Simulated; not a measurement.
# BaTaO3: the cost of one run

Computed with an electronic-structure code (DFT PBE, scalar-relativistic, plane waves, PAW, unless a step's input says otherwise).

### 1 Starting point

The structure is trigonal, space group R-3m (No. 166). Conventional cell: a = 5.013 Å, b = 5.013 Å, c = 12.896 Å, α = 90.00°, β = 90.00°, γ = 120.00°. Ba (site symmetry -3m) is surrounded by 6 O at 2.51 Å. Around Ta (site symmetry -3m) lie 6 O at 2.59 Å. Around O (site symmetry 2/m) lie 4 O at 2.51 Å and 2 Ba at 2.51 Å and 2 Ta at 2.59 Å.

Structure file:

```
Ba Ta O
1.0
     2.50640    1.44707    4.29878
    -2.50640    1.44707    4.29878
     0.00000   -2.89414    4.29878
Ba Ta O
1 1 3
Direct
  0.00000 0.00000 0.00000
  0.50000 0.50000 0.50000
  0.50000 0.50000 0.00000
  0.00000 0.50000 0.50000
  0.50000 0.00000 0.50000
```

The cell is invented: random cell by space group and Wyckoff sites (R-3m, No. 166). Its size is a rough estimate.

### 2 Probe: one point on a coarse mesh

Input file input.yaml:

```yaml
crystal:
  lattice:
    - [2.5064006, 1.44707106, 4.2987845]
    - [-2.5064006, 1.44707106, 4.2987845]
    - [0.0, -2.89414212, 4.2987845]
  atoms:
    - { symbol: Ba, position: [0.0, 0.0, 0.0] }
    - { symbol: Ta, position: [0.5, 0.5, 0.5] }
    - { symbol: O, position: [0.5, 0.5, 0.0] }
    - { symbol: O, position: [0.0, 0.5, 0.5] }
    - { symbol: O, position: [0.5, 0.0, 0.5] }
basis:
  ecutwfc: 420
kpoints:
  mp_grid: { grid: [6, 6, 6] }
hamiltonian:
  xc: pbe
scf:
  occupations: { method: gaussian, width: 0.1 }
  lower_state_search: "off"
output:
  forces: true
  stress: true
  eigenvalues: true
```

Command:

```sh
dft run input.yaml --threads 1 --pin off --max-ram 2560MiB --backend cpu --events-out ev --progress --plain --runs-dir out
```

What time and memory should one allow on 1 thread of Intel Xeon 6975P-C (Granite Rapids), shared host?

About 2.8 s, with a peak of 0.46 GiB.
